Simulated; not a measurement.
# Alloy of SiC and GeC (27 of 108 Si sites exchanged), 216 atoms

Wanted: the relaxed alloy cell and its gap (PBEsol).

Program: an electronic-structure code, PAW, plane waves. These are calculated values, not measurements.

**1. Starting point**

216 atoms (27 Ge, 81 Si, 108 C); a = 13.227 Å, b = 13.227 Å, c = 13.227 Å, α = 90.00°, β = 90.00°, γ = 90.00°. All atoms were shaken off their sites by about 0.02 Å along each axis.

Steps to follow: (2) PBEsol cell relaxation at the single k point (½, ½, ½), on 1 × NVIDIA H100 80GB HBM3 with 11 threads of AMD EPYC 7R13.

**2. Relaxing cell and atoms with PBEsol**

in.yaml

```yaml
crystal:
  lattice:
    - [13.226583, 0.000000, 0.000000]
    - [0.000000, 13.226583, 0.000000]
    - [0.000000, 0.000000, 13.226583]
  atoms:
    - { symbol: Ge, position: [0.998268, 0.998739, 0.001457] }
    - { symbol: Ge, position: [0.999069, 0.333250, 0.333460] }
    - { symbol: Ge, position: [0.666668, 0.997119, 0.999183] }
    - { symbol: Ge, position: [0.665490, 0.999580, 0.667483] }
    # ... 212 atom lines left out here ...
kpoints:
  mp_grid: { grid: [1, 1, 1], shift: [0.5, 0.5, 0.5] }
hamiltonian:
  xc: pbesol
scf:
  occupations: { method: fermi_dirac, width: 0.01 }
relax:
  f_tol: 0.03
  max_steps: 80
  escape_saddle: false
  adjacent_minimum: "off"
  cell: { fix: [shape] }
output:
  forces: true
  eigenvalues: true
  populations: true
```

The run is started by

```sh
> dft run in.yaml --threads 11 --pin off --max-ram 161500MiB --runs-dir r --events-out ev --progress --plain --backend cuda --devices 0, --max-vram 75GiB
```

The program printed:

```text
Pseudopotentials: kind: paw
Functional definition: PBEsol
  exchange = pbesol_x
  correlation = pbesol_c
Crystal: 216 atoms, lattice volume = 2313.891 Å³
Basis set: ecut = 420 eV, 45145 PW (Γ), exchange–correlation on 180×180×180 points (8 copies of the dense FFT grid, shifted against one another)
Bands: 783, of which v1, the nominal top of the filled ones, is band 567 counted from 1 (566 counted from 0)
Symmetry: 1 space group operations
Space group: P1 (ITA 1), of the structure as read, at distance tolerance 1.3e-4 Å
k-points: 1
Non-local potential: Ge, projectors of the file, l = 0: 2, l = 1: 2, l = 2: 3, l = 3: 1
Non-local potential: Si, projectors of the file, l = 0: 2, l = 1: 2, l = 2: 2
Non-local potential: C, projectors of the file, l = 0: 2, l = 1: 2, l = 2: 1
PAW form: soft (Blöchl's): semilocal exchange-correlation on the pseudo side does not see the compensation charge
PAW frozen core: Ge, regenerated for the run's functional, and the local potential with it (the file was generated under x = pbe(κ = 0.804, μ = 0.2195149727645171), c = pbe(β = 0.06672455060314922))
PAW frozen core: Si, regenerated for the run's functional, and the local potential with it (the file was generated under x = pbe(κ = 0.804, μ = 0.2195149727645171), c = pbe(β = 0.06672455060314922))
PAW frozen core: C, regenerated for the run's functional, and the local potential with it (the file was generated under x = pbe(κ = 0.804, μ = 0.2195149727645171), c = pbe(β = 0.06672455060314922))
PAW one-centre angular grid: Ge, 590 points (default); XC on 64 Gauss nodes
PAW one-centre angular grid: Si, 110 points (default); XC on 64 Gauss nodes
PAW one-centre angular grid: C, 110 points (default); XC on 64 Gauss nodes
Initial density: superposition of atomic densities (neutral atoms: chi_scale 0, normalization atom), corrected by the library's trained network
Initial wavefunctions: pseudopotential atomic-orbital guess
Functional: x = pbesol(κ = 0.804, μ = 0.12345679012345678), c = pbesol(β = 0.046)
SCF iter   1: F=—  HF=-191840.479104 eV  |F-HF|=—  |Δ(HF+E_count)|=         —  Δρ=8.42e-3  dr2=2.26e0  ethr=1.77e-3  ⟨swp⟩=6.0  Hψ=3272  notcnv=0  defer=12
preconditioner: auto → Resta (q_TF=auto, 2.423 Å⁻¹)  ε∞=3.7  [insulator: Δε(μ)=2.604 eV  Ē_g=15.953 eV  σ=0.010 eV  W_gap=1.00  n_scr=586 (ndim 8)  ℏωp=26.0 eV  f_vac=0.000  D(μ)=0.00/eV (n_scr^D=0)  ε∞_Penn≈3.7]
SCF iter   2: F=—  HF=-191839.877632 eV  |F-HF|=—  |Δ(HF+E_count)|=   6.01e-1  Δρ=3.14e-3  dr2=3.33e-1  ethr=1.99e-4  ⟨swp⟩=2.0  Hψ=1053  notcnv=0  defer=192
SCF iter   3: F=—  HF=-191839.778171 eV  |F-HF|=—  |Δ(HF+E_count)|=   9.95e-2  Δρ=6.27e-4  dr2=1.30e-2  ethr=2.93e-5  ⟨swp⟩=2.0  Hψ=1047  notcnv=0  defer=192
SCF iter   4: F=—  HF=-191839.774601 eV  |F-HF|=—  |Δ(HF+E_count)|=   3.57e-3  Δρ=2.98e-4  dr2=1.76e-3  ethr=1.14e-6  ⟨swp⟩=2.0  Hψ=1182  notcnv=0  defer=192
SCF iter   5: F=—  HF=-191839.775753 eV  |F-HF|=—  |Δ(HF+E_count)|=   1.15e-3  Δρ=8.18e-5  dr2=1.39e-4  ethr=1.56e-7  ⟨swp⟩=2.0  Hψ=1158  notcnv=0  defer=192
SCF iter   6: F=—  HF=-191839.775354 eV  |F-HF|=—  |Δ(HF+E_count)|=   3.99e-4  Δρ=2.07e-5  dr2=7.98e-6  ethr=1.23e-8  ⟨swp⟩=2.0  Hψ=1158  notcnv=0  defer=192
SCF iter   7: F=—  HF=-191839.776600 eV  |F-HF|=—  |Δ(HF+E_count)|=   1.25e-3  Δρ=4.70e-6  dr2=3.61e-7  ethr=7.03e-10  ⟨swp⟩=2.0  Hψ=1158  notcnv=0  defer=192
SCF iter   8: F=-191839.776600 eV  HF=-191839.776600 eV  |F-HF|=6.80e-8  |Δ(HF+E_count)|=   9.84e-8  Δρ=1.48e-6  dr2=3.22e-8  ethr=8.82e-12  ⟨swp⟩=11.0  Hψ=3548  notcnv=0
SCF 1 converged in 8 iterations: F = -191839.776600 eV  dr2 = 3.22e-8
relax step   1: F+E_penalty+E_count = -191839.77659973 eV  Δ(F+E_penalty+E_count) = +0.000e0 eV  max|allowed force component| = 2.844e0 eV/Å  Δτ_max = 0.0000 Å  P = +0.844 GPa  Ω = 2313.891 Å³  fix = [alpha, beta, gamma, b/a, c/a]  reactions: b/a -0.038, c/a +0.025 GPa; alpha +0.154, beta +0.319, gamma +0.113 GPa/rad  (8 SCF iters, dr2 threshold 1.00e-7 eV, accepted)
Crystal: 216 atoms, lattice volume = 2316.764 Å³
Initial density: handed on by an earlier stage of this run
Initial wavefunctions: those handed on with the density
iter 1 solved again at ethr=2.18e-4 eV; its pass at ethr=3.10e-3 eV (dr2=2.48e0 eV) is discarded
SCF iter   1: F=—  HF=-191846.849434 eV  |F-HF|=—  |Δ(HF+E_count)|=         —  Δρ=9.54e-3  dr2=2.53e0  ethr=2.18e-4  ⟨swp⟩=7.0  Hψ=3608  notcnv=0
preconditioner: auto → Resta (q_TF=auto, 2.422 Å⁻¹)  ε∞=3.7  [insulator: Δε(μ)=2.633 eV  Ē_g=15.928 eV  σ=0.010 eV  W_gap=1.00  n_scr=586 (ndim 8)  ℏωp=26.0 eV  f_vac=0.000  D(μ)=0.00/eV (n_scr^D=0)  ε∞_Penn≈3.7]
SCF iter   2: F=—  HF=-191846.199997 eV  |F-HF|=—  |Δ(HF+E_count)|=   6.49e-1  Δρ=4.49e-3  dr2=4.89e-1  ethr=2.18e-4  ⟨swp⟩=6.0  Hψ=1075  notcnv=0  defer=1
SCF iter   3: F=—  HF=-191846.057369 eV  |F-HF|=—  |Δ(HF+E_count)|=   1.43e-1  Δρ=5.71e-4  dr2=6.81e-3  ethr=4.31e-5  ⟨swp⟩=2.0  Hψ=1172  notcnv=0  defer=192
SCF iter   4: F=—  HF=-191846.058033 eV  |F-HF|=—  |Δ(HF+E_count)|=   6.65e-4  Δρ=2.16e-4  dr2=8.78e-4  ethr=6.00e-7  ⟨swp⟩=2.0  Hψ=1182  notcnv=0  defer=192
SCF iter   5: F=—  HF=-191846.057469 eV  |F-HF|=—  |Δ(HF+E_count)|=   5.65e-4  Δρ=5.60e-5  dr2=7.42e-5  ethr=7.74e-8  ⟨swp⟩=2.0  Hψ=1158  notcnv=0  defer=192
SCF iter   6: F=-191846.057465 eV  HF=-191846.057465 eV  |F-HF|=3.18e-7  |Δ(HF+E_count)|=   3.74e-6  Δρ=1.74e-5  dr2=5.98e-6  ethr=1.90e-9  ⟨swp⟩=14.0  Hψ=4636  notcnv=0
SCF 2 converged in 6 iterations: F = -191846.057465 eV  dr2 = 5.98e-6
relax step   2: F+E_penalty+E_count = -191846.05746508 eV  Δ(F+E_penalty+E_count) = -6.281e0 eV  max|allowed force component| = 1.274e0 eV/Å  Δτ_max = 0.0911 Å  P = -0.150 GPa  Ω = 2316.764 Å³  energy of the carried Pulay correction = -5.293e-3 eV  fix = [alpha, beta, gamma, b/a, c/a]  reactions: b/a -0.006, c/a +0.007 GPa; alpha +0.085, beta +0.171, gamma +0.057 GPa/rad  (6 SCF iters, dr2 thresho [...]
Crystal: 216 atoms, lattice volume = 2313.976 Å³
iter 1 solved again at ethr=1.03e-4 eV; its pass at ethr=3.10e-3 eV (dr2=1.17e0 eV) is discarded
preconditioner: auto → Resta (q_TF=auto, 2.423 Å⁻¹)  ε∞=3.7  [insulator: Δε(μ)=2.711 eV  Ē_g=15.945 eV  σ=0.010 eV  W_gap=1.00  n_scr=586 (ndim 8)  ℏωp=26.0 eV  f_vac=0.000  D(μ)=0.00/eV (n_scr^D=0)  ε∞_Penn≈3.7]
[... from here the SCF cycle lines were not kept, up to the last twenty ...]
relax step   3: F+E_penalty+E_count = -191847.65098503 eV  Δ(F+E_penalty+E_count) = -1.594e0 eV  max|allowed force component| = 4.586e-2 eV/Å  Δτ_max = 0.0529 Å  P = -0.046 GPa  Ω = 2313.976 Å³  energy of the carried Pulay correction = -1.555e-4 eV  fix = [alpha, beta, gamma, b/a, c/a]  reactions: b/a -0.023, c/a +0.016 GPa; alpha +0.009, beta +0.023, gamma +0.004 GPa/rad  (6 SCF iters, dr2 thresh [...]
Crystal: 216 atoms, lattice volume = 2313.462 Å³
SCF iter   1: F=—  HF=-191847.653545 eV  |F-HF|=—  |Δ(HF+E_count)|=         —  Δρ=2.75e-4  dr2=1.67e-3  ethr=1.45e-7  ⟨swp⟩=5.0  Hψ=2678  notcnv=0
preconditioner: auto → Resta (q_TF=auto, 2.423 Å⁻¹)  ε∞=3.6  [insulator: Δε(μ)=2.736 eV  Ē_g=15.972 eV  σ=0.010 eV  W_gap=1.00  n_scr=586 (ndim 8)  ℏωp=26.0 eV  f_vac=0.000  D(μ)=0.00/eV (n_scr^D=0)  ε∞_Penn≈3.6]
SCF iter   2: F=—  HF=-191847.653162 eV  |F-HF|=—  |Δ(HF+E_count)|=   3.84e-4  Δρ=1.38e-4  dr2=4.03e-4  ethr=1.45e-7  ⟨swp⟩=1.0  Hψ=783  notcnv=0
SCF iter   3: F=—  HF=-191847.653050 eV  |F-HF|=—  |Δ(HF+E_count)|=   1.11e-4  Δρ=1.82e-5  dr2=7.23e-6  ethr=3.56e-8  ⟨swp⟩=2.0  Hψ=1031  notcnv=0
SCF iter   4: F=—  HF=-191847.654399 eV  |F-HF|=—  |Δ(HF+E_count)|=   1.35e-3  Δρ=5.22e-6  dr2=5.46e-7  ethr=6.37e-10  ⟨swp⟩=2.0  Hψ=1350  notcnv=0
iter 5 did not close the SCF: its close was put off for the readings that it lacked (scf_convergence_deferred on its scf_iter line)
SCF iter   5: F=-191847.654399 eV  HF=-191847.654399 eV  |F-HF|=1.03e-7  |Δ(HF+E_count)|=   2.44e-7  Δρ=1.80e-6  dr2=5.94e-8  ethr=4.82e-11  ⟨swp⟩=2.0  Hψ=1350  notcnv=0
SCF iter   6: F=-191847.654399 eV  HF=-191847.654399 eV  |F-HF|=8.73e-11  |Δ(HF+E_count)|=   4.24e-8  Δρ=5.54e-7  dr2=5.29e-9  ethr=5.23e-12  ⟨swp⟩=9.0  Hψ=3682  notcnv=0
SCF 4 converged in 6 iterations: F = -191847.654399 eV  dr2 = 5.29e-9
relax step   4: F+E_penalty+E_count = -191847.65439908 eV  Δ(F+E_penalty+E_count) = -3.414e-3 eV  max|allowed force component| = 3.447e-3 eV/Å  Δτ_max = 0.0029 Å  P = -0.000 GPa  Ω = 2313.462 Å³  energy of the carried Pulay correction = +7.923e-4 eV  fix = [alpha, beta, gamma, b/a, c/a]  reactions: b/a -0.023, c/a +0.016 GPa; alpha +0.005, beta +0.014, gamma +0.003 GPa/rad  (6 SCF iters, dr2 thres [...]
Initial wavefunctions: pseudopotential atomic-orbital guess (no wavefunctions were taken with the density)
iter 1 solved again at ethr=1.70e-7 eV; its pass at ethr=3.10e-3 eV (dr2=1.93e-3 eV) is discarded
SCF iter   1: F=—  HF=-191847.652815 eV  |F-HF|=—  |Δ(HF+E_count)|=         —  Δρ=1.90e-6  dr2=6.77e-8  ethr=1.70e-7  ⟨swp⟩=8.0  Hψ=5465  notcnv=0
eigensolver tolerance schedule: the retry pair's looser diagonalisation over-reported the residual by 28458.02 of it (diagonalisation noise at an unbounded share of the residual, at the tolerance the schedule requests for it); recorded, not acted on — ethr = c·dr2/N_el stays at c = 1.0e-1
preconditioner: auto → Resta (q_TF=auto, 2.423 Å⁻¹)  ε∞=3.6  [insulator: Δε(μ)=2.733 eV  Ē_g=15.971 eV  σ=0.010 eV  W_gap=1.00  n_scr=586 (ndim 8)  ℏωp=26.0 eV  f_vac=0.000  D(μ)=0.00/eV (n_scr^D=0)  ε∞_Penn≈3.6]
SCF iter   2: F=—  HF=-191847.654399 eV  |F-HF|=—  |Δ(HF+E_count)|=   1.58e-3  Δρ=1.07e-6  dr2=2.46e-8  ethr=5.97e-12  ⟨swp⟩=3.0  Hψ=1917  notcnv=0
SCF iter   3: F=—  HF=-191847.654399 eV  |F-HF|=—  |Δ(HF+E_count)|=   4.66e-9  Δρ=7.05e-7  dr2=1.04e-8  ethr=2.17e-12  ⟨swp⟩=2.0  Hψ=1344  notcnv=0
iter 4 did not close the SCF: its close was put off for the readings that it lacked (scf_convergence_deferred on its scf_iter line)
SCF iter   4: F=-191847.654399 eV  HF=-191847.654399 eV  |F-HF|=1.75e-10  |Δ(HF+E_count)|=   2.50e-9  Δρ=1.84e-7  dr2=6.83e-10  ethr=1.00e-12  ⟨swp⟩=2.0  Hψ=1078  notcnv=0
iter 5 did not close the SCF: its close was put off for the readings that it lacked (scf_convergence_deferred on its scf_iter line)
SCF iter   5: F=-191847.654399 eV  HF=-191847.654399 eV  |F-HF|=2.33e-10  |Δ(HF+E_count)|=  3.49e-10  Δρ=1.17e-7  dr2=2.85e-10  ethr=1.00e-12  ⟨swp⟩=1.0  Hψ=783  notcnv=0
SCF iter   6: F=-191847.654399 eV  HF=-191847.654399 eV  |F-HF|=5.82e-11  |Δ(HF+E_count)|=  3.49e-10  Δρ=7.63e-8  dr2=1.19e-10  ethr=1.00e-12  ⟨swp⟩=4.0  Hψ=1946  notcnv=0
SCF 5 converged in 6 iterations: F = -191847.654399 eV  dr2 = 1.19e-10
relax step   5: F+E_penalty+E_count = -191847.65439908 eV  Δ(F+E_penalty+E_count) = +3.172e-9 eV  max|allowed force component| = 3.450e-3 eV/Å  Δτ_max = 0.0000 Å  P = -0.002 GPa  Ω = 2313.462 Å³  fix = [alpha, beta, gamma, b/a, c/a]  reactions: b/a -0.023, c/a +0.016 GPa; alpha +0.005, beta +0.014, gamma +0.003 GPa/rad  stress off target by 1.87e-3 GPa on what of the cell is left free  SCF on the [...]
SCF converged after 6 iterations
Free energy (F): -191847.654399 eV
Harris-Foulkes:  -191847.654399 eV  (|F-HF|=5.82e-11)
Internal energy: -191847.654399 eV  (E = F + TS)
E sigma→0 (E₀):  -191847.654399 eV
Fermi energy:    11.045201 eV
--- Per-component energies (eV) ---
  E_band       = -348.546641
  E_kinetic    = 16396.620606
  E_local      = -87769.451006  (includes V_loc(G=0)·N_el)
  E_nonlocal   = 16360.326294
  E_hartree    = 38195.743092
  E_xc         = -11797.460726
  E_vxc        = -12209.611581  (∫ρ·V_xc dr)
  E_paw        = -104221.703423  (= ΣΔE_a)
  E_vpaw       = -9517.923343  (= ΣTr[D̂ρ^β])
  E_aug_tail   = 0.008166  (compensation charges beyond the density's cutoff)
  E_ewald      = -59041.356949
  E_core_change = 29.619546  (= ΣΔE_core)
  E_smearing   = -0.000000  (= −TS)
  E_closure    = 0.000000  (closes the sum)
  Σ components = -191847.654399   (vs F -191847.654399, Δ=0.00e0)
--- Forces (eV/Å), atoms counted from 1 ---
  atom   1  Ge    -0.00090369     0.00066054     0.00055270
  atom   2  Ge    -0.00095301     0.00147947     0.00068006
[... 28 atoms left out ...]
  atom  31  Si    -0.00231817     0.00227610    -0.00206695
[... 14 atoms left out ...]
  atom  46  Si     0.00070968     0.00171862    -0.00285106
[... 13 atoms left out ...]
  atom  60  Si     0.00106053     0.00155697    -0.00300477
[... 18 atoms left out ...]
  atom  79  Si     0.00221363    -0.00169389     0.00311225
[... 3 atoms left out ...]
  atom  83  Si     0.00109673     0.00122082     0.00311446
[... 6 atoms left out ...]
  atom  90  Si    -0.00018981    -0.00062553     0.00345010
[... 14 atoms left out ...]
  atom 105  Si     0.00135097     0.00014299     0.00309686
[... 93 atoms left out ...]
  atom 199  C     -0.00018242    -0.00272710    -0.00204454
[... 17 atoms left out ...]
  max |Σ_I F_I| component: 7.49e-7 eV/Å
--- Stress (GPa, compression-positive) ---
        0.005670      -0.002717      -0.013575
       -0.002717      -0.025020      -0.005134
       -0.013575      -0.005134       0.013733
  P = ⅓ Tr σ = -0.0019 GPa (-0.019 kbar)
--- Band table (eV) ---
  k-point 0: bands = [... 555 lower levels ..., "9.5476", "9.5539", "9.5613", "9.5733", "9.5751", "9.5874", "9.5982", "9.6154", "9.6535", "9.6594", "9.6710", "9.6772", "12.4102", "12.4252", "12.4336", "12.4621", "12.4737", "12.4772", "12.4991", "12.5035", "12.5161", "12.5260", "12.5420", "12.5577", ... 204 higher levels ...]
--- Relaxed structure (4 steps of the walk, 4 accepted, 1 SCFs on fresh bases) ---
  F+E_penalty+E_count = -191847.65439908 eV   max|allowed force component| = 3.450e-3 eV/Å   (the final SCF, on the basis selected at the relaxed cell)
  cell:  # Å, volume = 2313.4618 Å³
    - [13.225764335845229, 1.0899857603813461e-143, -3.5382703289720886e-144]
    - [1.0899857603813461e-143, 13.225764335845229, -6.877266083686584e-144]
    - [-3.5382703289720886e-144, -6.877266083686584e-144, 13.225764335845229]
  atoms:
    - { symbol: Ge, position: [1.0010064223066715, 1.0010858759742265, -0.00042085239981735613] }
    - { symbol: Ge, position: [1.0011282705028561, 0.33207854195918773, 0.33315257979285656] }
[... 214 atoms left out ...]
--- Löwdin populations: 216 sites ---
  site symbol       q [e]
     0     Ge     13.1477
     1     Ge     13.1465
[... 214 atoms left out ...]
  spilling = 0.006240 (of n_electrons = 1134.000000)
```

Wall time 23 s (1 × NVIDIA H100 80GB HBM3 with 11 threads of AMD EPYC 7R13, shared host); peak host memory 2.1 GiB.

Step by step (solves on a freshly chosen basis count as rows, and their energies jump a little):

```
accepted step  energy change (eV)  largest force component (eV/Å)  SCF cycles  pressure (GPa)
            1               0.000                           2.844           8            0.84
            2              -6.281                           1.274           6           -0.15
            3              -7.874                           0.046           6           -0.05
            4              -7.878                           0.003           6            0.00
            5              -7.878                           0.003           6            0.00
```

Largest shifts, less the median shift:

| atom | shift (Å) | dx | dy | dz |
| --- | --- | --- | --- | --- |
| C160 | 0.127 | -0.126 | 0.001 | -0.015 |
| C206 | 0.124 | 0.015 | 0.047 | 0.114 |
| C211 | 0.124 | -0.062 | 0.073 | -0.078 |
| C176 | 0.123 | -0.039 | -0.117 | -0.003 |
| C187 | 0.116 | -0.009 | -0.082 | 0.081 |
| C123 | 0.113 | -0.101 | -0.022 | 0.045 |
| C155 | 0.112 | 0.025 | -0.109 | 0.006 |
| C183 | 0.111 | 0.031 | 0.106 | 0.000 |

|  | before | after | change |
| --- | --- | --- | --- |
| a (Å) | 13.227 | 13.226 | -0.01 % |
| b (Å) | 13.227 | 13.226 | -0.01 % |
| c (Å) | 13.227 | 13.226 | -0.01 % |
| volume (Å³/atom) | 10.712 | 10.710 | -0.02 % |

Bond lengths by pair after relaxation (within a distance cut, which drops stretched bonds):

```
pair  count  mean (Å)  spread (Å)  least   most
C–Ge    108     1.962       0.009  1.937  1.982
C–Si    324     1.892       0.009  1.870  1.911
```

At the single k point (½, ½, ½) the filled levels end at 9.677 eV and the empty ones begin at 12.410 eV, a spacing of 2.73 eV.

**3. What came out**

| level | time | top filled to lowest empty (eV) |
| --- | --- | --- |
| PBEsol, relaxation | 23 s (GPU) | 2.73 |

| quantity | value |
| --- | --- |
| relaxation | 5 recorded steps, 7.88 eV gained |
| largest shift | 0.13 Å (C160 and others alike) |
| relaxed cell | a = 13.226 Å, b = 13.226 Å, c = 13.226 Å, α = 90.00°, β = 90.00°, γ = 90.00° |
| mean bonds | C–Ge 1.962, C–Si 1.892 Å |

**Reading.** The relaxation lowers the energy by 7.88 eV; the largest shift is 0.13 Å (C160 and others alike), while the volume changes by -0.0 %. The mean lengths of the listed bonds run from C–Si 1.89 Å to C–Ge 1.96 Å. With one k point the spacing samples only the states that fold onto it, so it can exceed the gap over the zone.
